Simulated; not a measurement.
# Sr3N: a trial structure relaxed, part 2 of 3

Where does Sr3N go from the start given, anti-AlF3 type (R-3c, No. 167)?

DFT PBE, scalar-relativistic, plane waves, PAW.

### Step 3. A loose first relaxation (candidate A)

input.yaml reads:

```yaml
crystal:
  lattice:
    - [3.400167185, 1.9630874395, 5.7220863772]
    - [-3.400167185, 1.9630874395, 5.7220863772]
    - [0.0, -3.9261748791, 5.7220863772]
  atoms:
    - { symbol: Sr, position: [0.1775, 0.3225, 0.75] }
    - { symbol: Sr, position: [0.75, 0.1775, 0.3225] }
    - { symbol: Sr, position: [0.3225, 0.75, 0.1775] }
    - { symbol: Sr, position: [0.8225, 0.6775, 0.25] }
    - { symbol: Sr, position: [0.25, 0.8225, 0.6775] }
    - { symbol: Sr, position: [0.6775, 0.25, 0.8225] }
    - { symbol: "N", position: [0.5, 0.5, 0.5] }
    - { symbol: "N", position: [0.0, 0.0, 0.0] }
basis:
  ecutwfc: 420
kpoints:
  mp_grid: { grid: [3, 3, 3] }
hamiltonian:
  xc: pbe
scf:
  occupations: { method: gaussian, width: 0.1 }
  lower_state_search: "off"
output:
  forces: true
  stress: true
  eigenvalues: true
relax:
  adjacent_minimum: "off"
  f_tol: 0.04
  max_steps: 70
  cell: { stress_tol: 0.4 }
```

On the command line:

```bash
> dft run input.yaml --threads 1 --pin off --max-ram 2560MiB --backend cpu --events-out ev --progress --plain --runs-dir out
```

Standard output:

```text
Warning: RAYON_NUM_THREADS=1 ignored (pool sized by the plan → 1); use --threads N
Engine: dft, aarch64-unknown-linux-gnu
Pseudopotentials: kind: paw
Pseudopotential: Sr, paw, valence charge 10, recommended cutoff 420 eV (normal), Sr.paw
Pseudopotential: N, paw, valence charge 5, recommended cutoff 420 eV (normal), N.paw
Functional definition: PBE
  parameter kappa = 0.804
  parameter beta = 0.06672455060314922
  exchange = pbe_x(kappa = kappa, mu = beta*pi^2/3)
  correlation = pbe_c(beta = beta)
Crystal: 8 atoms, lattice volume = 229.164 Å³
Basis set: ecut = 420 eV, 4489 PW (Γ), exchange–correlation on 96×96×96 points (8 copies of the dense FFT grid, shifted against one another)
Bands: 43, of which v1, the nominal top of the filled ones, is band 35 counted from 1 (34 counted from 0)
Symmetry: 12 space group operations
Space group: R-3c (ITA 167), of the structure as read, at distance tolerance 6.1e-5 Å
k-points: 6 of 27
Non-local potential: Sr, projectors of the file, l = 0: 3, l = 1: 2, l = 2: 2
Non-local potential: N, projectors of the file, l = 0: 2, l = 1: 2, l = 2: 1
PAW form: soft (Blöchl's): semilocal exchange-correlation on the pseudo side does not see the compensation charge
PAW one-centre angular grid: Sr, 110 points (default); XC on 64 Gauss nodes
PAW one-centre angular grid: N, 110 points (default); XC on 64 Gauss nodes
Initial density: superposition of atomic densities (neutral atoms: chi_scale 0, normalization atom), corrected by the library's trained network
Initial wavefunctions: pseudopotential atomic-orbital guess
Functional: x = pbe(κ = 0.804, μ = 0.2195149727645171), c = pbe(β = 0.06672455060314922)
SCF iter   1: F=—  HF=-22033.937522 eV  |F-HF|=—  |Δ(HF+E_count)|=         —  Δρ=2.59e-3  dr2=1.52e-2  ethr=1.77e-3  ⟨swp⟩=11.8  Hψ=1549  notcnv=0
preconditioner: auto → Kerker (q_TF=auto, 2.239 Å⁻¹)  [metal: Δε(μ)=0.031 eV  Ē_g=13.316 eV  σ=0.100 eV  W_gap=0.17  n_scr=52 (ndim 8)  ℏωp=18.5 eV  f_vac=0.000  D(μ)=8.46/eV (n_scr^D=58)]
SCF iter   2: F=—  HF=-22033.938455 eV  |F-HF|=—  |Δ(HF+E_count)|=   9.33e-4  Δρ=1.17e-3  dr2=2.56e-3  ethr=2.18e-5  ⟨swp⟩=2.2  Hψ=461  notcnv=0
SCF iter   3: F=—  HF=-22033.939258 eV  |F-HF|=—  |Δ(HF+E_count)|=   8.03e-4  Δρ=6.42e-4  dr2=9.68e-4  ethr=3.66e-6  ⟨swp⟩=2.0  Hψ=292  notcnv=0
SCF iter   4: F=—  HF=-22033.939767 eV  |F-HF|=—  |Δ(HF+E_count)|=   5.08e-4  Δρ=1.38e-4  dr2=6.75e-5  ethr=1.38e-6  ⟨swp⟩=2.8  Hψ=509  notcnv=0
SCF iter   5: F=—  HF=-22033.939549 eV  |F-HF|=—  |Δ(HF+E_count)|=   2.18e-4  Δρ=3.29e-5  dr2=5.02e-6  ethr=9.65e-8  ⟨swp⟩=2.0  Hψ=294  notcnv=0
SCF iter   6: F=—  HF=-22033.939549 eV  |F-HF|=—  |Δ(HF+E_count)|=   5.14e-8  Δρ=9.75e-6  dr2=5.23e-7  ethr=7.18e-9  ⟨swp⟩=2.2  Hψ=320  notcnv=0
SCF iter   7: F=-22033.939549 eV  HF=-22033.939549 eV  |F-HF|=1.12e-8  |Δ(HF+E_count)|=   6.20e-8  Δρ=3.34e-6  dr2=6.01e-8  ethr=1.43e-10  ⟨swp⟩=12.0  Hψ=1357  notcnv=0
SCF 1 converged in 7 iterations: F = -22033.939549 eV  dr2 = 6.01e-8
relax step   1: F+E_penalty+E_count = -22033.93954863 eV  Δ(F+E_penalty+E_count) = +0.000e0 eV  max|allowed force component| = 5.466e-1 eV/Å  Δτ_max = 0.0000 Å  P = +9.556 GPa  Ω = 229.164 Å³  (7 SCF iters, dr2 threshold 1.00e-7 eV, accepted)
Crystal: 8 atoms, lattice volume = 261.814 Å³
Basis set: ecut = 420 eV, 5103 PW (Γ), exchange–correlation on 96×96×96 points (8 copies of the dense FFT grid, shifted against one another)
Initial density: handed on by an earlier stage of this run
Initial wavefunctions: those handed on with the density
iter 1 solved again at ethr=2.26e-3 eV; its pass at ethr=3.10e-3 eV (dr2=1.58e0 eV) is discarded
SCF iter   1: F=—  HF=-22035.457882 eV  |F-HF|=—  |Δ(HF+E_count)|=         —  Δρ=1.81e-2  dr2=1.58e0  ethr=2.26e-3  ⟨swp⟩=1.0  Hψ=1474  notcnv=0
preconditioner: auto → Kerker (q_TF=auto, 2.190 Å⁻¹)  [metal: Δε(μ)=0.038 eV  Ē_g=2.530 eV  σ=0.100 eV  W_gap=0.21  n_scr=58 (ndim 8)  ℏωp=9.7 eV  f_vac=0.000  D(μ)=10.43/eV (n_scr^D=70)]
SCF iter   2: F=—  HF=-22035.257778 eV  |F-HF|=—  |Δ(HF+E_count)|=   2.00e-1  Δρ=8.59e-3  dr2=1.68e-1  ethr=2.26e-3  ⟨swp⟩=2.3  Hψ=376  notcnv=0
SCF iter   3: F=—  HF=-22035.229010 eV  |F-HF|=—  |Δ(HF+E_count)|=   2.88e-2  Δρ=2.50e-3  dr2=4.01e-2  ethr=2.40e-4  ⟨swp⟩=2.0  Hψ=371  notcnv=0  defer=2
SCF iter   4: F=—  HF=-22035.219763 eV  |F-HF|=—  |Δ(HF+E_count)|=   9.25e-3  Δρ=8.29e-4  dr2=8.33e-3  ethr=5.73e-5  ⟨swp⟩=2.3  Hψ=325  notcnv=0  defer=2
SCF iter   5: F=—  HF=-22035.217692 eV  |F-HF|=—  |Δ(HF+E_count)|=   2.07e-3  Δρ=2.83e-4  dr2=2.72e-4  ethr=1.19e-5  ⟨swp⟩=2.8  Hψ=425  notcnv=0  defer=2
SCF iter   6: F=—  HF=-22035.217501 eV  |F-HF|=—  |Δ(HF+E_count)|=   1.92e-4  Δρ=1.20e-4  dr2=7.16e-5  ethr=3.88e-7  ⟨swp⟩=3.0  Hψ=504  notcnv=0  defer=5
SCF iter   7: F=—  HF=-22035.217500 eV  |F-HF|=—  |Δ(HF+E_count)|=   7.98e-7  Δρ=3.53e-5  dr2=7.54e-6  ethr=1.02e-7  ⟨swp⟩=2.0  Hψ=302  notcnv=0  defer=5
SCF iter   8: F=-22035.217499 eV  HF=-22035.217500 eV  |F-HF|=1.15e-7  |Δ(HF+E_count)|=   4.01e-7  Δρ=7.78e-6  dr2=3.42e-7  ethr=1.14e-9  ⟨swp⟩=10.5  Hψ=1374  notcnv=0
SCF 2 converged in 8 iterations: F = -22035.217499 eV  dr2 = 3.42e-7
relax step   2: F+E_penalty+E_count = -22035.21749947 eV  Δ(F+E_penalty+E_count) = -1.278e0 eV  max|allowed force component| = 2.008e-1 eV/Å  Δτ_max = 0.0734 Å  P = +2.207 GPa  Ω = 261.814 Å³  energy of the carried Pulay correction = -1.573e-2 eV  (8 SCF iters, dr2 threshold 8.00e-7 eV, accepted)
Crystal: 8 atoms, lattice volume = 266.106 Å³
Basis set: ecut = 420 eV, 5199 PW (Γ), exchange–correlation on 96×96×96 points (8 copies of the dense FFT grid, shifted against one another)
iter 1 solved again at ethr=9.94e-4 eV; its pass at ethr=3.10e-3 eV (dr2=6.96e-1 eV) is discarded
SCF iter   1: F=—  HF=-22035.546419 eV  |F-HF|=—  |Δ(HF+E_count)|=         —  Δρ=1.28e-2  dr2=7.32e-1  ethr=9.94e-4  ⟨swp⟩=1.2  Hψ=1616  notcnv=0
preconditioner: auto → Kerker (q_TF=auto, 2.184 Å⁻¹)  [metal: Δε(μ)=0.064 eV  Ē_g=2.530 eV  σ=0.100 eV  W_gap=0.34  n_scr=58 (ndim 8)  ℏωp=9.7 eV  f_vac=0.000  D(μ)=8.46/eV (n_scr^D=58)]
SCF iter   2: F=—  HF=-22035.455116 eV  |F-HF|=—  |Δ(HF+E_count)|=   9.13e-2  Δρ=4.63e-3  dr2=1.02e-1  ethr=9.94e-4  ⟨swp⟩=2.0  Hψ=309  notcnv=0
SCF iter   3: F=—  HF=-22035.438138 eV  |F-HF|=—  |Δ(HF+E_count)|=   1.70e-2  Δρ=1.86e-3  dr2=2.36e-2  ethr=1.46e-4  ⟨swp⟩=2.3  Hψ=335  notcnv=0
SCF iter   4: F=—  HF=-22035.433655 eV  |F-HF|=—  |Δ(HF+E_count)|=   4.48e-3  Δρ=5.95e-4  dr2=1.71e-3  ethr=3.37e-5  ⟨swp⟩=2.8  Hψ=456  notcnv=0
SCF iter   5: F=—  HF=-22035.433341 eV  |F-HF|=—  |Δ(HF+E_count)|=   3.14e-4  Δρ=1.70e-4  dr2=9.56e-5  ethr=2.44e-6  ⟨swp⟩=2.2  Hψ=357  notcnv=0
SCF iter   6: F=—  HF=-22035.433107 eV  |F-HF|=—  |Δ(HF+E_count)|=   2.34e-4  Δρ=4.53e-5  dr2=9.03e-6  ethr=1.37e-7  ⟨swp⟩=2.5  Hψ=459  notcnv=0
SCF iter   7: F=—  HF=-22035.433107 eV  |F-HF|=—  |Δ(HF+E_count)|=   3.62e-7  Δρ=1.43e-5  dr2=8.49e-7  ethr=1.29e-8  ⟨swp⟩=2.3  Hψ=362  notcnv=0
SCF iter   8: F=-22035.433107 eV  HF=-22035.433107 eV  |F-HF|=7.31e-9  |Δ(HF+E_count)|=   3.78e-7  Δρ=3.43e-6  dr2=6.75e-8  ethr=1.14e-9  ⟨swp⟩=9.5  Hψ=1214  notcnv=0
SCF 3 converged in 8 iterations: F = -22035.433107 eV  dr2 = 6.75e-8
relax step   3: F+E_penalty+E_count = -22035.43310736 eV  Δ(F+E_penalty+E_count) = -2.156e-1 eV  max|allowed force component| = 1.754e-2 eV/Å  Δτ_max = 0.1919 Å  P = +0.316 GPa  Ω = 266.106 Å³  energy of the carried Pulay correction = -1.764e-2 eV  (8 SCF iters, dr2 threshold 8.00e-7 eV, accepted)
Crystal: 8 atoms, lattice volume = 271.525 Å³
Basis set: ecut = 420 eV, 5319 PW (Γ), exchange–correlation on 96×96×96 points (8 copies of the dense FFT grid, shifted against one another)
iter 1 solved again at ethr=1.83e-5 eV; its pass at ethr=3.10e-3 eV (dr2=1.28e-2 eV) is discarded
SCF iter   1: F=—  HF=-22035.436844 eV  |F-HF|=—  |Δ(HF+E_count)|=         —  Δρ=2.05e-3  dr2=1.27e-2  ethr=1.83e-5  ⟨swp⟩=2.3  Hψ=1596  notcnv=0
preconditioner: auto → Kerker (q_TF=auto, 2.177 Å⁻¹)  [metal: Δε(μ)=0.098 eV  Ē_g=2.661 eV  σ=0.100 eV  W_gap=0.45  n_scr=52 (ndim 8)  ℏωp=9.6 eV  f_vac=0.000  D(μ)=5.57/eV (n_scr^D=32)]
SCF iter   2: F=—  HF=-22035.437056 eV  |F-HF|=—  |Δ(HF+E_count)|=   2.13e-4  Δρ=1.20e-3  dr2=4.19e-3  ethr=1.82e-5  ⟨swp⟩=2.0  Hψ=321  notcnv=0
SCF iter   3: F=—  HF=-22035.437475 eV  |F-HF|=—  |Δ(HF+E_count)|=   4.18e-4  Δρ=7.03e-4  dr2=1.94e-3  ethr=5.99e-6  ⟨swp⟩=2.0  Hψ=318  notcnv=0
SCF iter   4: F=—  HF=-22035.437754 eV  |F-HF|=—  |Δ(HF+E_count)|=   2.79e-4  Δρ=1.58e-4  dr2=1.03e-4  ethr=2.78e-6  ⟨swp⟩=2.2  Hψ=342  notcnv=0
SCF iter   5: F=—  HF=-22035.437533 eV  |F-HF|=—  |Δ(HF+E_count)|=   2.21e-4  Δρ=3.16e-5  dr2=2.70e-6  ethr=1.47e-7  ⟨swp⟩=2.5  Hψ=428  notcnv=0
SCF iter   6: F=-22035.437534 eV  HF=-22035.437534 eV  |F-HF|=9.42e-8  |Δ(HF+E_count)|=   1.10e-6  Δρ=8.91e-6  dr2=3.36e-7  ethr=1.14e-9  ⟨swp⟩=8.5  Hψ=1216  notcnv=0
SCF 4 converged in 6 iterations: F = -22035.437534 eV  dr2 = 3.36e-7
relax step   4: F+E_penalty+E_count = -22035.43753431 eV  Δ(F+E_penalty+E_count) = -4.427e-3 eV  max|allowed force component| = 4.096e-2 eV/Å  Δτ_max = 0.0028 Å  P = -0.464 GPa  Ω = 271.525 Å³  energy of the carried Pulay correction = -2.001e-2 eV  (6 SCF iters, dr2 threshold 8.00e-7 eV, accepted)
Crystal: 8 atoms, lattice volume = 267.577 Å³
Basis set: ecut = 420 eV, 5259 PW (Γ), exchange–correlation on 96×96×96 points (8 copies of the dense FFT grid, shifted against one another)
iter 1 solved again at ethr=6.37e-6 eV; its pass at ethr=3.10e-3 eV (dr2=4.46e-3 eV) is discarded
SCF iter   1: F=—  HF=-22035.465468 eV  |F-HF|=—  |Δ(HF+E_count)|=         —  Δρ=1.25e-3  dr2=4.69e-3  ethr=6.37e-6  ⟨swp⟩=3.3  Hψ=1629  notcnv=0
preconditioner: auto → Resta (q_TF=auto, 2.182 Å⁻¹)  ε∞=13.9  [insulator: Δε(μ)=0.121 eV  Ē_g=2.679 eV  σ=0.100 eV  W_gap=0.58  n_scr=58 (ndim 8)  ℏωp=9.6 eV  f_vac=0.000  D(μ)=6.52/eV (n_scr^D=46)  ε∞_Penn≈13.9]
SCF iter   2: F=—  HF=-22035.464902 eV  |F-HF|=—  |Δ(HF+E_count)|=   5.67e-4  Δρ=7.30e-4  dr2=1.56e-3  ethr=6.37e-6  ⟨swp⟩=2.5  Hψ=380  notcnv=0
SCF iter   3: F=—  HF=-22035.464911 eV  |F-HF|=—  |Δ(HF+E_count)|=   9.64e-6  Δρ=6.39e-4  dr2=1.56e-3  ethr=2.23e-6  ⟨swp⟩=3.0  Hψ=463  notcnv=0
SCF iter   4: F=—  HF=-22035.464677 eV  |F-HF|=—  |Δ(HF+E_count)|=   2.35e-4  Δρ=1.00e-4  dr2=3.41e-5  ethr=2.23e-6  ⟨swp⟩=2.0  Hψ=319  notcnv=0
SCF iter   5: F=—  HF=-22035.464454 eV  |F-HF|=—  |Δ(HF+E_count)|=   2.22e-4  Δρ=2.38e-5  dr2=2.16e-6  ethr=4.88e-8  ⟨swp⟩=2.7  Hψ=422  notcnv=0
SCF iter   6: F=-22035.464454 eV  HF=-22035.464454 eV  |F-HF|=1.51e-8  |Δ(HF+E_count)|=   1.60e-7  Δρ=4.93e-6  dr2=1.23e-7  ethr=1.14e-9  ⟨swp⟩=8.2  Hψ=1216  notcnv=0
SCF 5 converged in 6 iterations: F = -22035.464454 eV  dr2 = 1.23e-7
relax step   5: F+E_penalty+E_count = -22035.46445438 eV  Δ(F+E_penalty+E_count) = -2.692e-2 eV  max|allowed force component| = 1.367e-2 eV/Å  Δτ_max = 0.0252 Å  P = -0.086 GPa  Ω = 267.577 Å³  energy of the carried Pulay correction = -1.829e-2 eV  (6 SCF iters, dr2 threshold 8.00e-7 eV, accepted)
Basis set: ecut = 420 eV, 5259 PW (Γ), exchange–correlation on 108×108×108 points (8 copies of the dense FFT grid, shifted against one another)
Initial wavefunctions: pseudopotential atomic-orbital guess (no wavefunctions were taken with the density)
iter 1 solved again at ethr=1.17e-6 eV; its pass at ethr=3.10e-3 eV (dr2=8.19e-4 eV) is discarded
SCF iter   1: F=—  HF=-22035.510672 eV  |F-HF|=—  |Δ(HF+E_count)|=         —  Δρ=6.34e-4  dr2=3.08e-4  ethr=1.17e-6  ⟨swp⟩=3.7  Hψ=2075  notcnv=0
preconditioner: auto → Resta (q_TF=auto, 2.182 Å⁻¹)  ε∞=13.8  [insulator: Δε(μ)=0.120 eV  Ē_g=2.688 eV  σ=0.100 eV  W_gap=0.57  n_scr=58 (ndim 8)  ℏωp=9.6 eV  f_vac=0.000  D(μ)=6.44/eV (n_scr^D=46)  ε∞_Penn≈13.8]
SCF iter   2: F=—  HF=-22035.511064 eV  |F-HF|=—  |Δ(HF+E_count)|=   3.92e-4  Δρ=3.30e-4  dr2=1.59e-4  ethr=4.39e-7  ⟨swp⟩=2.0  Hψ=322  notcnv=0
SCF iter   3: F=—  HF=-22035.511148 eV  |F-HF|=—  |Δ(HF+E_count)|=   8.42e-5  Δρ=1.91e-4  dr2=1.20e-5  ethr=2.27e-7  ⟨swp⟩=2.0  Hψ=318  notcnv=0
SCF iter   4: F=—  HF=-22035.511228 eV  |F-HF|=—  |Δ(HF+E_count)|=   7.99e-5  Δρ=3.17e-5  dr2=3.86e-7  ethr=1.72e-8  ⟨swp⟩=2.0  Hψ=397  notcnv=0
SCF iter   5: F=—  HF=-22035.511020 eV  |F-HF|=—  |Δ(HF+E_count)|=   2.08e-4  Δρ=3.37e-6  dr2=1.15e-8  ethr=5.51e-10  ⟨swp⟩=2.0  Hψ=399  notcnv=0
SCF iter   6: F=-22035.511020 eV  HF=-22035.511020 eV  |F-HF|=3.49e-10  |Δ(HF+E_count)|=   1.79e-8  Δρ=4.32e-7  dr2=1.09e-9  ethr=7.31e-12  ⟨swp⟩=8.3  Hψ=1201  notcnv=0
SCF 6 converged in 6 iterations: F = -22035.511020 eV  dr2 = 1.09e-9
relax step   6: F+E_penalty+E_count = -22035.51102050 eV  Δ(F+E_penalty+E_count) = -4.657e-2 eV  max|allowed force component| = 1.413e-2 eV/Å  Δτ_max = 0.0000 Å  P = +0.120 GPa  Ω = 267.577 Å³  stress off target by 3.41e-1 GPa  SCF on the basis re-selected at this cell (its energy is not comparable with the rows above)  (6 SCF iters)
basis re-selected at this cell: Δ(F+E_penalty+E_count) = -4.657e-2 eV, ΔP = +0.207 GPa vs the last step (what re-selecting the basis moved, of the pressure what is left beyond the Pulay correction that the steps carried, after the strain that the cell walked since its last selection, with what the two solves' SCF thresholds leave and, on support functions, any second-order correction that the steps lacked; it is no measure of the basis error at this ecutwfc). The dense FFT grid was sized anew with the basis: this SCF ran on 54×54×54 points, the steps before it on 48×48×48, so part of this shift can come from that change (see relax.cell in the input reference). This SCF's stress stands 3.41e-1 GPa from its target on what of the cell is left free (relax.cell.stress_tol is 4.00e-1 GPa) and its largest allowed force component is 1.41e-2 eV/Å (relax.f_tol is 4.00e-2 eV/Å): within both
SCF converged after 6 iterations
Free energy (F): -22035.511020 eV
Harris-Foulkes:  -22035.511020 eV  (|F-HF|=3.49e-10)
Internal energy: -22035.478767 eV  (E = F + TS)
E sigma→0 (E₀):  -22035.494894 eV
Entropy (-TS):   -0.032254 eV (-4.032 meV/atom)
Fermi energy:    7.003329 eV
--- Per-component energies (eV) ---
  E_band       = -662.224516
  E_kinetic    = 1719.679217
  E_local      = -4938.843612  (includes V_loc(G=0)·N_el)
  E_nonlocal   = 1305.387575
  E_hartree    = 1325.413793
  E_xc         = -1156.140774
  E_vxc        = -1119.693192  (∫ρ·V_xc dr)
  E_paw        = -16420.555995  (= ΣΔE_a)
  E_vpaw       = -279.582879  (= ΣTr[D̂ρ^β])
  E_aug_tail   = 0.000169  (compensation charges beyond the density's cutoff)
  E_ewald      = -3870.419139
  E_smearing   = -0.032254  (= −TS)
  E_closure    = -0.000000  (closes the sum)
  Σ components = -22035.511020   (vs F -22035.511020, Δ=0.00e0)
--- Forces (eV/Å), atoms counted from 1 ---
  atom   1  Sr     0.01413349     0.00000000    -0.00000000
  atom   2  Sr    -0.00706674     0.01223996     0.00000000
  atom   3  Sr    -0.00706674    -0.01223996    -0.00000000
  atom   4  Sr    -0.01413349    -0.00000000     0.00000000
  atom   5  Sr     0.00706674    -0.01223996    -0.00000000
  atom   6  Sr     0.00706674     0.01223996     0.00000000
  atom   7  N      0.00000000     0.00000000     0.00000000
  atom   8  N     -0.00000000     0.00000000     0.00000000
  max |Σ_I F_I| component: 2.95e-17 eV/Å
--- Stress (GPa, compression-positive) ---
        0.010333      -0.000000       0.000000
       -0.000000       0.010333      -0.000000
        0.000000      -0.000000       0.340506
  P = ⅓ Tr σ = 0.1204 GPa (1.204 kbar)
--- Band table (eV; the first three rows and the last of 6) ---
  k-point 0: bands = ["-28.8519", "-28.8053", "-28.7947", "-28.7947", "-28.7814", "-28.7814", "-11.2512", "-11.1757", "-11.1129", "-11.1129", "-11.0728", "-11.0426", "-11.0426", "-10.9290", "-10.8896", "-10.8896", "-10.8749", "-10.7993", "-10.7993", "-10.5953", "-10.5953", "-10.5915", "-10.5210", "-10.5210", "-5.3344", "-4.6040", "3.9678", "4.2594", "4.3839", "4.3839", "5.5555", "5.6610", "5.6610", "6.5356", "7.4226", "7.4226", "7.6746", "7.6746", "7.7135", "8.1748", "8.1813", "8.6664", "8.6664"]
  k-point 1: bands = ["-28.8377", "-28.8102", "-28.7979", "-28.7921", "-28.7866", "-28.7850", "-11.2059", "-11.1539", "-11.1244", "-11.0824", "-11.0743", "-10.9752", "-10.9653", "-10.9425", "-10.9010", "-10.8903", "-10.8734", "-10.8218", "-10.8178", "-10.7151", "-10.5974", "-10.5895", "-10.5610", "-10.5550", "-5.1448", "-4.7820", "4.1682", "4.5374", "4.5884", "4.8534", "5.1519", "5.1992", "5.6390", "6.2720", "7.1186", "7.2207", "7.3018", "7.4910", "7.8262", "8.0637", "8.3092", "8.4949", "8.8534"]
  k-point 2: bands = ["-28.8348", "-28.8047", "-28.7976", "-28.7976", "-28.7954", "-28.7795", "-11.1955", "-11.1271", "-11.1203", "-11.0837", "-11.0346", "-10.9503", "-10.9493", "-10.9478", "-10.9473", "-10.8906", "-10.8736", "-10.8432", "-10.8203", "-10.6725", "-10.6343", "-10.6236", "-10.6227", "-10.5208", "-5.1374", "-4.7758", "4.1199", "4.3873", "4.4611", "5.0960", "5.3311", "5.5263", "5.5826", "6.3832", "6.6239", "7.0366", "7.3258", "7.5729", "7.9065", "7.9613", "8.1539", "8.8214", "8.8761"]
  k-point 5: bands = ["-28.8227", "-28.8193", "-28.8027", "-28.7942", "-28.7880", "-28.7828", "-11.1804", "-11.1305", "-11.0569", "-11.0527", "-11.0258", "-10.9921", "-10.9672", "-10.9498", "-10.9359", "-10.8782", "-10.8572", "-10.8499", "-10.7940", "-10.7864", "-10.6658", "-10.6191", "-10.5768", "-10.5509", "-4.9544", "-4.9534", "4.3025", "4.4402", "4.5238", "5.0369", "5.1518", "5.4662", "5.9653", "6.2070", "6.3469", "7.0634", "7.1892", "7.6221", "7.7150", "7.7663", "8.4116", "8.5628", "9.1709"]
--- Relaxed structure (5 steps of the walk, 5 accepted, 1 SCFs on fresh bases) ---
  F+E_penalty+E_count = -22035.51102050 eV   max|allowed force component| = 1.413e-2 eV/Å   (the final SCF, on the basis selected at the relaxed cell)
  cell:  # Å, volume = 267.5766 Å³
    - [3.489106432031821, 2.0144365377463456, 6.344962047042474]
    - [-3.489106432031821, 2.0144365377463456, 6.344962047042474]
    - [-1.9218189331475744e-33, -4.028873075548134, 6.344962047024871]
  atoms:
    - { symbol: Sr, position: [0.13520252208401312, 0.3647974779159866, 0.7499999999999999] }
    - { symbol: Sr, position: [0.75, 0.13520252208401323, 0.3647974779159867] }
    - { symbol: Sr, position: [0.3647974779159865, 0.7499999999999998, 0.13520252208401312] }
    - { symbol: Sr, position: [0.8647974779159868, 0.6352025220840134, 0.25] }
    - { symbol: Sr, position: [0.24999999999999983, 0.8647974779159866, 0.6352025220840132] }
    - { symbol: Sr, position: [0.6352025220840132, 0.24999999999999994, 0.8647974779159866] }
    - { symbol: N, position: [0.49999999999999994, 0.49999999999999994, 0.49999999999999994] }
    - { symbol: N, position: [-5.416791731986954e-19, -4.743483875152222e-20, 5.891140119506391e-19] }
```

It took 27 s on 1 thread of Arm Neoverse V1, shared host; peak memory 0.48 GiB.

The steps of the relaxation:

| step | E - E(step 1) (eV/cell) | largest force component (eV/Å) | pressure (GPa) | volume (Å³) |
| --- | --- | --- | --- | --- |
| 1 | 0.0000 | 0.5466 | 9.56 | 229.16 |
| 2 | -1.2779 | 0.2008 | 2.21 | 261.81 |
| 3 | -1.4936 | 0.0175 | 0.32 | 266.11 |
| 4 | -1.4980 | 0.0410 | -0.46 | 271.52 |
| 5 | -1.5249 | 0.0137 | -0.09 | 267.58 |
| 6 | -1.5715 | 0.0141 | 0.12 | 267.58 |

Step 1 is the start. Step 6 repeats the geometry before it on a plane-wave basis chosen anew for that cell, so its energy need not be comparable with the rows above.

Lengths and angles in the start's conventional setting:

|  | before | after | change |
| --- | --- | --- | --- |
| a (Å) | 6.800 | 6.978 | +2.6 % |
| b (Å) | 6.800 | 6.978 | +2.6 % |
| c (Å) | 17.166 | 19.035 | +10.9 % |
| volume (Å³/atom) | 28.65 | 33.45 | +16.8 % |
| shortest distance (Å) | 2.479 | 2.686 | +8.4 % |
| space group (0.01 Å) | R-3c | R-3c | same |

The run keeps the 12 symmetry operations of the start, so it could not have lowered the symmetry.

(Part 2 of 3 ends here.)
